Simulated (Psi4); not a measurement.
# OMP2/cc-pVDZ (density fitting for correlation) run of BNH3F3 (SMILES [NH3+][B-](F)(F)F)

Aim: the energy change on altering one bond length of BNH3F3 at OMP2/cc-pVDZ (density fitting for correlation), from 2 runs. 

The results are computed with Psi4 1.11.

1 further run of the same task is left out (set aside as unsound or not needed).

## Step 1: Starting point

BNH3F3 has 8 atoms, charge 0, and is taken as a singlet. As SMILES, `[NH3+][B-](F)(F)F`. Geometry: relaxed at PBE0-D4/def2-TZVP.

Bond lengths: N1–B2 1.674 Å, B2–F3 1.368 Å, B2–F4 1.368 Å, B2–F5 1.368 Å, N1–H6 1.015 Å, N1–H7 1.015 Å, N1–H8 1.015 Å. Some angles: N1–B2–F3 104.1°, N1–B2–F4 104.1°, N1–B2–F5 104.1°, F3–B2–F4 114.2°, F3–B2–F5 114.2°, F4–B2–F5 114.2°, B2–N1–H6 110.1°, B2–N1–H7 110.1°, B2–N1–H8 110.1°, H6–N1–H7 108.9°.

## Step 2: A single-point energy at OMP2/cc-pVDZ (density fitting for correlation)

The input, run.py:

```python
import psi4

psi4.set_memory('1600 MB')
psi4.set_num_threads(1)
psi4.core.set_output_file('run.log', False)

molecule = psi4.geometry("""
N
B 1 1.673941
F 2 1.368133 1 104.14444
F 2 1.368182 3 114.23755 1 -112.93299
F 2 1.368187 3 114.23723 4 -134.12813
H 1 1.015175 2 110.08688 3 -179.95366
H 1 1.015249 6 108.85079 2 120.74247
H 1 1.015252 6 108.85351 7 118.51466
symmetry c1
no_reorient
no_com
""")

psi4.set_options({
    'basis': 'cc-pVDZ',
    'puream': True,
    'e_convergence': 1e-09,
    'd_convergence': 1e-08,
    'scf_type': 'pk',
    'num_frozen_docc': 5,
})

e, wfn = psi4.energy("omp2", return_wfn=True)
print('E =', round(e, 9))
for k, v in sorted(psi4.core.scalar_variables().items()):
    print(f'{k:45s} {v:18.10f}')
```

Started as:

```sh
python run.py
```

run.log:

```text
[...]
  Running in c1 symmetry.
[...]
  Nuclear repulsion =  191.439138728924405
[...]
  Multiplicity = 1
[...]
  Nalpha       = 21
  Nbeta        = 21
[...]
    Number of basis functions: 85
[...]
   @RHF iter   1:  -379.30992793274447   -1.01427e+00   6.40364e-03 ADIIS/DIIS
[...]
   @RHF iter  10:  -379.43273811643809   -2.24532e-11   7.45772e-09 DIIS
[...]
    Orbital Energies [Eh]
    ---------------------
    Doubly Occupied:
       1A    -26.252258     2A    -26.252234     3A    -26.252222
       4A    -15.668914     5A     -7.721285     6A     -1.596101
       7A     -1.549633     8A     -1.549605     9A     -1.272659
      10A     -0.793778    11A     -0.759804    12A     -0.759785
      13A     -0.715806    14A     -0.702542    15A     -0.702529
      16A     -0.618810    17A     -0.618800    18A     -0.592462
      19A     -0.592447    20A     -0.573310    21A     -0.549729
[...]
  @RHF Final Energy:  -379.43273811643809
   => Energetics <=
    Nuclear Repulsion Energy =            191.4391387289244051
    One-Electron Energy =                -909.5543310526527421
    Two-Electron Energy =                 338.6824542072902773
    Total Energy =                       -379.4327381164380881
[...]
 Multipole Moments:
 ------------------------------------------------------------------------------------
     Multipole            Electronic (a.u.)      Nuclear  (a.u.)        Total (a.u.)
 ------------------------------------------------------------------------------------
 L = 1.  Multiply by 2.5417464519 to convert [e a0] to [Debye]
 Dipole X            :          0.0000087           -0.0000449           -0.0000362
 Dipole Y            :         -0.0000289           -0.0002962           -0.0003252
 Dipole Z            :          4.2008504           -6.7496699           -2.5488196
 Magnitude           :                                                    2.5488196
[...]
	Warning: cc_lambda option is changed to TRUE
	For this residual convergence, default PCG convergence is:     1.00e-07
[...]
	DF-MP2 Total Energy (a.u.)         :  -380.26074166734838
[...]
	DF-MP2 Total Energy (a.u.)         :  -380.26827822128837
[...]
	DF-OMP2 Total Energy (a.u.)        :  -380.26827822128894
[...]
```

On the terminal:

```text
E = -380.268278221
CURRENT CORRELATION ENERGY                         -0.8355401049
CURRENT ENERGY                                   -380.2682782213
CURRENT REFERENCE ENERGY                         -379.4327381164
DD SOLVATION ENERGY                                 0.0000000000
HF KINETIC ENERGY                                 379.2965740513
HF POTENTIAL ENERGY                              -758.7293121677
HF TOTAL ENERGY                                  -379.4327381164
HF VIRIAL RATIO                                     2.0003589910
MP2 CORRELATION ENERGY                             -0.8280035509
MP2 DOUBLES ENERGY                                 -0.8280035509
MP2 SINGLES ENERGY                                  0.0000000000
MP2 TOTAL ENERGY                                 -380.2607416673
NUCLEAR REPULSION ENERGY                          191.4391387289
OMP2 CORRELATION ENERGY                            -0.8355401049
OMP2 REFERENCE CORRECTION ENERGY                    0.0087157050
OMP2 TOTAL ENERGY                                -380.2682782213
ONE-ELECTRON ENERGY                              -909.5543310527
PCM POLARIZATION ENERGY                             0.0000000000
PE ENERGY                                           0.0000000000
SCF ITERATION ENERGY                             -379.4327381164
SCF ITERATIONS                                     10.0000000000
SCF TOTAL ENERGY                                 -379.4327381164
SCS(N)-MP2 CORRELATION ENERGY                     379.4327381164
SCS(N)-MP2 TOTAL ENERGY                             0.0000000000
SCS(N)-OMP2 CORRELATION ENERGY                    379.4327381164
SCS(N)-OMP2 TOTAL ENERGY                            0.0000000000
SCS-MP2 CORRELATION ENERGY                        379.4327381164
SCS-MP2 TOTAL ENERGY                                0.0000000000
SCS-OMP2 CORRELATION ENERGY                       379.4327381164
SCS-OMP2 TOTAL ENERGY                               0.0000000000
SOS-MP2 CORRELATION ENERGY                        379.4327381164
SOS-MP2 TOTAL ENERGY                                0.0000000000
SOS-OMP2 CORRELATION ENERGY                       379.4327381164
SOS-OMP2 TOTAL ENERGY                               0.0000000000
TWO-ELECTRON ENERGY                               338.6824542073
```

It took 20 s on 1 thread of Intel Xeon Platinum 8488C (Sapphire Rapids), shared host; peak memory 0.3 GiB.

## Step 3: The distorted shape

The input, run.py:

```python
import psi4

psi4.set_memory(1600000000)
psi4.set_num_threads(1)
psi4.set_output_file('bf3h3n.out', False)

m = psi4.geometry("""
0 1
N     -0.898177    -0.249988    -0.035060
B      0.135123    -0.158888    -1.348860
F      1.124723    -1.057988    -1.058860
F     -0.647777    -0.509688    -2.414660
F      0.547223     1.145712    -1.360160
H     -1.676677     0.389712    -0.158760
H     -0.006300     0.194600     1.496700
H     -1.260677    -1.193688     0.058540
symmetry c1
no_reorient
no_com
""")

psi4.set_options({
    'basis': 'cc-pVDZ',
    'reference': 'rhf',
    'puream': True,
    'e_convergence': 1e-09,
    'd_convergence': 1e-08,
    'scf_type': 'pk',
    'num_frozen_docc': 5,
})

energy_value = psi4.energy("omp2", molecule=m)
print('E =', round(energy_value, 9))
for k, v in sorted(psi4.core.scalar_variables().items()):
    print(f'{k:45s} {v:18.10f}')
```

Started as:

```sh
python run.py
```

bf3h3n.out:

```text
[...]
  Running in c1 symmetry.
[...]
  Nuclear repulsion =  188.594261764534679
[...]
  Multiplicity = 1
[...]
  Nalpha       = 21
  Nbeta        = 21
[...]
    Number of basis functions: 85
[...]
   @RHF iter   1:  -379.09934320117372   -1.22636e+00   6.70699e-03 DIIS/ADIIS
[...]
   @RHF iter  13:  -379.26498657746515   -1.19371e-12   2.12067e-09 DIIS
[...]
    Orbital Energies [Eh]
    ---------------------
    Doubly Occupied:
       1A    -26.251653     2A    -26.243885     3A    -26.243850
       4A    -15.694381     5A     -7.714806     6A     -1.590065
       7A     -1.545432     8A     -1.541405     9A     -1.215400
      10A     -0.785425    11A     -0.749031    12A     -0.715065
      13A     -0.704780    14A     -0.695212    15A     -0.619749
      16A     -0.612823    17A     -0.595580    18A     -0.585372
      19A     -0.567512    20A     -0.560147    21A     -0.506257
[...]
  @RHF Final Energy:  -379.26498657746515
   => Energetics <=
    Nuclear Repulsion Energy =            188.5942617645346786
    One-Electron Energy =                -904.2428364617583156
    Two-Electron Energy =                 336.3835881197585422
    Total Energy =                       -379.2649865774651516
[...]
 Multipole Moments:
 ------------------------------------------------------------------------------------
     Multipole            Electronic (a.u.)      Nuclear  (a.u.)        Total (a.u.)
 ------------------------------------------------------------------------------------
 L = 1.  Multiply by 2.5417464519 to convert [e a0] to [Debye]
 Dipole X            :         -2.6591237            1.2514579           -1.4076658
 Dipole Y            :         13.0794511          -13.1362573           -0.0568062
 Dipole Z            :         95.0605946          -92.7786742            2.2819204
 Magnitude           :                                                    2.6817738
[...]
	Warning: cc_lambda option is changed to TRUE
	For this residual convergence, default PCG convergence is:     1.00e-07
[...]
	DF-MP2 Total Energy (a.u.)         :  -380.11677030847659
[...]
	DF-MP2 Total Energy (a.u.)         :  -380.12724151605414
[...]
	DF-OMP2 Total Energy (a.u.)        :  -380.12724151605505
[...]
```

The script printed:

```text
E = -380.127241516
CURRENT CORRELATION ENERGY                         -0.8622549386
CURRENT ENERGY                                   -380.1272415161
CURRENT REFERENCE ENERGY                         -379.2649865775
DD SOLVATION ENERGY                                 0.0000000000
HF KINETIC ENERGY                                 378.7787997962
HF POTENTIAL ENERGY                              -758.0437863737
HF TOTAL ENERGY                                  -379.2649865775
HF VIRIAL RATIO                                     2.0012835639
MP2 CORRELATION ENERGY                             -0.8517837310
MP2 DOUBLES ENERGY                                 -0.8517837310
MP2 SINGLES ENERGY                                  0.0000000000
MP2 TOTAL ENERGY                                 -380.1167703085
NUCLEAR REPULSION ENERGY                          188.5942617645
OMP2 CORRELATION ENERGY                            -0.8622549386
OMP2 REFERENCE CORRECTION ENERGY                    0.0121102956
OMP2 TOTAL ENERGY                                -380.1272415161
ONE-ELECTRON ENERGY                              -904.2428364618
PCM POLARIZATION ENERGY                             0.0000000000
PE ENERGY                                           0.0000000000
SCF ITERATION ENERGY                             -379.2649865775
SCF ITERATIONS                                     13.0000000000
SCF TOTAL ENERGY                                 -379.2649865775
SCS(N)-MP2 CORRELATION ENERGY                     379.2649865775
SCS(N)-MP2 TOTAL ENERGY                             0.0000000000
SCS(N)-OMP2 CORRELATION ENERGY                    379.2649865775
SCS(N)-OMP2 TOTAL ENERGY                            0.0000000000
SCS-MP2 CORRELATION ENERGY                        379.2649865775
SCS-MP2 TOTAL ENERGY                                0.0000000000
SCS-OMP2 CORRELATION ENERGY                       379.2649865775
SCS-OMP2 TOTAL ENERGY                               0.0000000000
SOS-MP2 CORRELATION ENERGY                        379.2649865775
SOS-MP2 TOTAL ENERGY                                0.0000000000
SOS-OMP2 CORRELATION ENERGY                       379.2649865775
SOS-OMP2 TOTAL ENERGY                               0.0000000000
TWO-ELECTRON ENERGY                               336.3835881198
```

Wall time 21 s (1 thread of Intel Xeon Platinum 8488C (Sapphire Rapids), shared host); peak memory 0.3 GiB.

## Step 4: Outcome

Level: OMP2/cc-pVDZ (density fitting for correlation), 5 core orbitals frozen.

| quantity | value |
| --- | --- |
| first shape: total energy | -380.26828 Eh |
| first shape: HOMO energy (Hartree–Fock orbitals) | -14.96 eV |
| first shape: LUMO energy (Hartree–Fock orbitals) | 3.55 eV |
| first shape: HOMO–LUMO gap (Hartree–Fock orbitals) | 18.51 eV |
| first shape: correlation energy (5 core orbitals frozen) | -835.5 mEh |
| distorted shape: total energy | -380.12724 Eh |
| distorted shape: HOMO energy (Hartree–Fock orbitals) | -13.78 eV |
| distorted shape: LUMO energy (Hartree–Fock orbitals) | -0.90 eV |
| distorted shape: HOMO–LUMO gap (Hartree–Fock orbitals) | 12.87 eV |
| distorted shape: correlation energy (5 core orbitals frozen) | -862.3 mEh |
| energy change with the N1–H7 bond stretched from 1.015 to 1.827 Å | 3.838 eV |

In words: With the N1–H7 bond stretched from 1.015 to 1.827 Å the energy rises by 3.84 eV (89 kcal/mol). The first shape isn't relaxed at this level, so the change isn't measured from a minimum.
